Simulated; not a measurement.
# HfO2 (111): what the settings of a slab run do, part 2 of 2

How much do vacuum, thickness, mesh, cutoff and the like matter for a slab of HfO2 (111)? Settings are changed run by run, sound or not.

DFT PBE, scalar-relativistic, plane waves, PAW.

## Step 8: Try: occupations fermi-dirac 0.3 eV

input.yaml

```yaml
crystal:
  lattice:
    - [3.6045557009, 0.0, 0.0]
    - [-1.8022778505, 3.1216368064, 0.0]
    - [0.0, 0.0, 26.0366527709]
  atoms:
    - { symbol: O, position: [0.6666666667, 0.3333333333, 0.2880554604] }
    - { symbol: O, position: [0.0, 0.0, 0.3445740043] }
    - { symbol: Hf, position: [0.6666666667, 0.3333333333, 0.3728332762] }
    - { symbol: O, position: [0.3333333333, 0.6666666667, 0.4010925482] }
    - { symbol: O, position: [0.6666666667, 0.3333333333, 0.4576110921] }
    - { symbol: Hf, position: [0.3333333333, 0.6666666667, 0.485870364] }
    - { symbol: O, position: [0.0, 0.0, 0.514129636] }
    - { symbol: O, position: [0.3333333333, 0.6666666667, 0.5706481799] }
    - { symbol: Hf, position: [0.0, 0.0, 0.5989074518] }
    - { symbol: O, position: [0.6666666667, 0.3333333333, 0.6271667238] }
    - { symbol: O, position: [0.0, 0.0, 0.6836852677] }
    - { symbol: Hf, position: [0.6666666667, 0.3333333333, 0.7119445396] }
basis:
  ecutwfc: 420
kpoints:
  mp_grid: { grid: [9, 9, 1] }
hamiltonian:
  xc: pbe
scf:
  occupations: { method: fermi_dirac, width: 0.3 }
output:
  forces: true
  stress: true
  eigenvalues: true
efield:
  axis: 3
  dipole_correction: true
  ramp_width: 0.04
```

The run is started by

```console
$ dft run input.yaml --threads 2 --pin off --max-ram 5632MiB --backend cpu --events-out ev --progress --plain --runs-dir out
```

Output, shortened:

```text
Warning: RAYON_NUM_THREADS=2 ignored (pool sized by the plan → 2); use --threads N
band count auto-derived: 101 (N_el = 152.0; filled up to band 76; 92 by the electrons, moments and atoms)
[...]
Pseudopotentials: kind: paw
Pseudopotential: O, paw, valence charge 6, recommended cutoff 420 eV (normal), O.paw
Pseudopotential: Hf, paw, valence charge 26, recommended cutoff 420 eV (normal), Hf.paw
Functional definition: PBE
[...]
Crystal: 12 atoms, lattice volume = 292.967 Å³
Basis set: ecut = 420 eV, 5631 PW (Γ), exchange–correlation on 50×50×360 points (8 copies of the dense FFT grid, shifted against one another)
Bands: 101, of which v1, the nominal top of the filled ones, is band 76 counted from 1 (75 counted from 0)
Symmetry: 6 space group operations
Space group: P3m1 (ITA 156), of the structure as read, at distance tolerance 6.6e-5 Å
k-points: 12 of 81 (time reversal used)
[...]
Fermi energy:    4.063827 eV
Dipole field:    D = 0.179457 V/Å  (p = 0.290548 e·Å, saw-weighted, corrected)
Work function:   Φ+ = 4.5113 eV   Φ− = 9.1838 eV
Levels:          The Fermi level and band energies are counted from a zero that moves with the ramp; work functions are not
[...]
--- Forces (eV/Å), atoms counted from 1 ---
  atom   1  O     -0.00000000    -0.00000000     1.29518292
  atom   2  O     -0.00000000    -0.00000000     0.87065354
  atom   3  Hf     0.00000000     0.00000000    -3.25933379
  atom   4  O     -0.00000000    -0.00000000     0.97687730
  atom   5  O     -0.00000000    -0.00000000     0.99264223
  atom   6  Hf     0.00000000     0.00000000    -1.74119446
  atom   7  O     -0.00000000    -0.00000000     0.89313660
  atom   8  O     -0.00000000    -0.00000000     0.86585288
[...]
--- Stress (GPa, compression-positive) ---
       -1.872181      -0.000000       0.000000
       -0.000000      -1.872181      -0.000000
        0.000000      -0.000000      -2.333096
  P = ⅓ Tr σ = -2.0258 GPa (-20.258 kbar)
--- Band table (eV; the first three rows and the last of 12) ---
[...]
```

Run time: 25 s. Hardware: 2 threads of Arm Neoverse V1, shared host; peak memory 0.76 GiB.

This gives work function 4.51 eV (top face), 9.18 eV (bottom face); dipole along +c 0.291 e·Å per cell.

## Step 9: Setting: vacuum of 7 Å

input.yaml

```yaml
crystal:
  lattice:
    - [3.6045557009, 0.0, 0.0]
    - [-1.8022778505, 3.1216368064, 0.0]
    - [0.0, 0.0, 18.0366527709]
  atoms:
    - { symbol: O, position: [0.6666666667, 0.3333333333, 0.1940493086] }
    - { symbol: O, position: [0.0, 0.0, 0.2756361597] }
    - { symbol: Hf, position: [0.6666666667, 0.3333333333, 0.3164295852] }
    - { symbol: O, position: [0.3333333333, 0.6666666667, 0.3572230107] }
    - { symbol: O, position: [0.6666666667, 0.3333333333, 0.4388098617] }
    - { symbol: Hf, position: [0.3333333333, 0.6666666667, 0.4796032872] }
    - { symbol: O, position: [0.0, 0.0, 0.5203967128] }
    - { symbol: O, position: [0.3333333333, 0.6666666667, 0.6019835638] }
    - { symbol: Hf, position: [0.0, 0.0, 0.6427769893] }
    - { symbol: O, position: [0.6666666667, 0.3333333333, 0.6835704148] }
    - { symbol: O, position: [0.0, 0.0, 0.7651572659] }
    - { symbol: Hf, position: [0.6666666667, 0.3333333333, 0.8059506914] }
basis:
  ecutwfc: 420
kpoints:
  mp_grid: { grid: [9, 9, 1] }
hamiltonian:
  xc: pbe
scf:
  occupations: { method: gaussian, width: 0.05 }
output:
  forces: true
  stress: true
  eigenvalues: true
efield:
  axis: 3
  dipole_correction: true
  ramp_width: 0.04
```

The run is started by

```console
$ dft run input.yaml --threads 2 --pin off --max-ram 5632MiB --backend cpu --events-out ev --progress --plain --runs-dir out
```

Output, shortened:

```text
Warning: RAYON_NUM_THREADS=2 ignored (pool sized by the plan → 2); use --threads N
[...]
[... 4 set-up lines as earlier in the session ...]
[...]
Crystal: 12 atoms, lattice volume = 202.950 Å³
Basis set: ecut = 420 eV, 3889 PW (Γ), exchange–correlation on 50×50×250 points (8 copies of the dense FFT grid, shifted against one another)
Bands: 92, of which v1, the nominal top of the filled ones, is band 76 counted from 1 (75 counted from 0)
[... 1 set-up line as earlier in the session ...]
Space group: P3m1 (ITA 156), of the structure as read, at distance tolerance 5.9e-5 Å
k-points: 12 of 81 (time reversal used)
[...]
SCF iter   1: F=—  HF=-67437.147434 eV  |F-HF|=—  |Δ(HF+E_count)|=         —  Δρ=9.70e-2  dr2=1.44e2  ethr=1.77e-3  p=0.439 e·Å  D=3.92e-1 V/Å  ΔV_dip=-7.06 eV  dr2_dipole=2.48e2  V_vac-E_F(+/−)=2.95/10.14 eV  ⟨swp⟩=7.0  Hψ=4215  notcnv=0  defer=20
[...]
WARN: efield: at this solve's end the planar-averaged density reaches 1.30e-2 e/Å³ inside the ramp window [0.9246, 0.0754] (bound 1e-5 e/Å³); the window's nearer edge stands 2.14 Å from this solve's nearest atom along the axis. Its work functions, free energy, forces, stress, dipole, [...]
Dipole field:    D = 0.267812 V/Å  (p = 0.300371 e·Å, saw-weighted, corrected)
Work function:   Φ+ = 4.4868 eV (in doubt: plateau slope 1.4e0 eV/Å)   Φ− = 9.4977 eV (in doubt: plateau slope 5.8e-2 eV/Å)
Levels:          The Fermi level and band energies are counted from a zero that moves with the ramp; work functions are not
Vacuum region:   at the solve's end the planar-averaged density reaches 1.30e-2 e/Å³ inside the ramp window [0.9246, 0.0754] (bound 1e-5 e/Å³)
[...]
--- Forces (eV/Å), atoms counted from 1 ---
  atom   1  O      0.00000000    -0.00000000     1.59317552
  atom   2  O      0.00000000     0.00000000     1.02119943
  atom   3  Hf    -0.00000000     0.00000000    -3.74848150
  atom   4  O      0.00000000    -0.00000000     0.93494818
  atom   5  O      0.00000000    -0.00000000     1.01625972
  atom   6  Hf    -0.00000000     0.00000000    -1.68209332
  atom   7  O      0.00000000    -0.00000000     0.89722776
  atom   8  O      0.00000000    -0.00000000     0.86994332
[...]
--- Stress (GPa, compression-positive) ---
       -3.085155      -0.000000      -0.000000
        0.000000      -3.085155       0.000000
       -0.000000       0.000000      -3.878555
  P = ⅓ Tr σ = -3.3496 GPa (-33.496 kbar)
--- Band table (eV; the first three rows and the last of 12) ---
[...]
```

Wall time 36 s (2 threads of Arm Neoverse V1, shared host); peak memory 0.59 GiB.

Read from this run: work function 4.49 eV (top face), 9.50 eV (bottom face); dipole along +c 0.300 e·Å per cell. The log marks the vacuum level as in doubt, so these levels are not sound.

## Step 10: Setting: total charge 1

input.yaml

```yaml
crystal:
  lattice:
    - [3.6045557009, 0.0, 0.0]
    - [-1.8022778505, 3.1216368064, 0.0]
    - [0.0, 0.0, 26.0366527709]
  atoms:
    - { symbol: O, position: [0.6666666667, 0.3333333333, 0.2880554604] }
    - { symbol: O, position: [0.0, 0.0, 0.3445740043] }
    - { symbol: Hf, position: [0.6666666667, 0.3333333333, 0.3728332762] }
    - { symbol: O, position: [0.3333333333, 0.6666666667, 0.4010925482] }
    - { symbol: O, position: [0.6666666667, 0.3333333333, 0.4576110921] }
    - { symbol: Hf, position: [0.3333333333, 0.6666666667, 0.485870364] }
    - { symbol: O, position: [0.0, 0.0, 0.514129636] }
    - { symbol: O, position: [0.3333333333, 0.6666666667, 0.5706481799] }
    - { symbol: Hf, position: [0.0, 0.0, 0.5989074518] }
    - { symbol: O, position: [0.6666666667, 0.3333333333, 0.6271667238] }
    - { symbol: O, position: [0.0, 0.0, 0.6836852677] }
    - { symbol: Hf, position: [0.6666666667, 0.3333333333, 0.7119445396] }
total_charge: 1
basis:
  ecutwfc: 420
kpoints:
  mp_grid: { grid: [9, 9, 1] }
hamiltonian:
  xc: pbe
scf:
  occupations: { method: gaussian, width: 0.05 }
  max_iter: 99
output:
  forces: true
  stress: true
  eigenvalues: true
efield:
  axis: 3
  dipole_correction: true
  ramp_width: 0.04
```

The run is started by

```console
$ dft run input.yaml --threads 2 --pin off --max-ram 5632MiB --backend cpu --events-out ev --progress --plain --runs-dir out
```

Output:

```text
Error: efield: with total_charge ≠ 0 without external_charges — the saw-weighted dipole of a charged cell depends on the ramp position (the isolated-slab reference a dipole correction restores does not exist for a charged slab), so the field energy is ill-defined under the jellium convention; neutralise the cell or drop the efield: block, which crystal.periodic lets a charged slab do
```

Wall time 0.02 s (2 threads of Arm Neoverse V1, shared host); peak memory 0.032 GiB.

The program refused the input.

## Step 11: All changes side by side

This closing draws on all 2 parts.

| change | outcome | SCF cycles | time | ΔE (meV/atom) | Δγ (J/m²) | Δφ, top face (eV) | largest force (eV/Å) |
| --- | --- | --- | --- | --- | --- | --- | --- |
| base run | converged | 20 | 39 s | 0 | 0 | 0 | 3.751 |
| n_extra_bands = 1 | converged | 18 | 28 s | 0.0 | 0.000 | 0.00 | 3.751 |
| k mesh 9×9×3 | converged | 20 | 79 s | 0.0 | 0.000 | 0.00 | 3.751 |
| dipole ramp at c = 0.662 | refused | 0 | 0.29 s |  |  |  |  |
| vacuum of 3 Å | timeout | 10 | 2 min |  |  |  |  |
| occupations gaussian 0.5 eV | converged | 12 | 23 s | -10.7 | -0.092 | -0.34 | 3.395 |
| cutoff 300 eV | converged with warnings | 24 | 21 s | +320.8 |  | +0.01 | 3.699 |
| occupations fermi-dirac 0.3 eV | converged | 12 | 25 s | -19.4 | -0.165 | -0.40 | 3.259 |
| vacuum of 7 Å | converged with warnings | 21 | 36 s | +1.2 | +0.010 | -0.43 | 3.748 |
| total charge 1 | refused | 0 | 0.02 s |  |  |  |  |

Changes count from the base run, and γ keeps the base's bulk energy; total energies of different functionals are not compared. No result came from: dipole ramp at c = 0.662; vacuum of 3 Å; total charge 1. The surface energy moves most with occupations fermi-dirac 0.3 eV (-0.165 J/m²). The work function is most disturbed by vacuum of 7 Å (-0.43 eV). Runs at poor settings converge too, but their values are no properties of the surface.
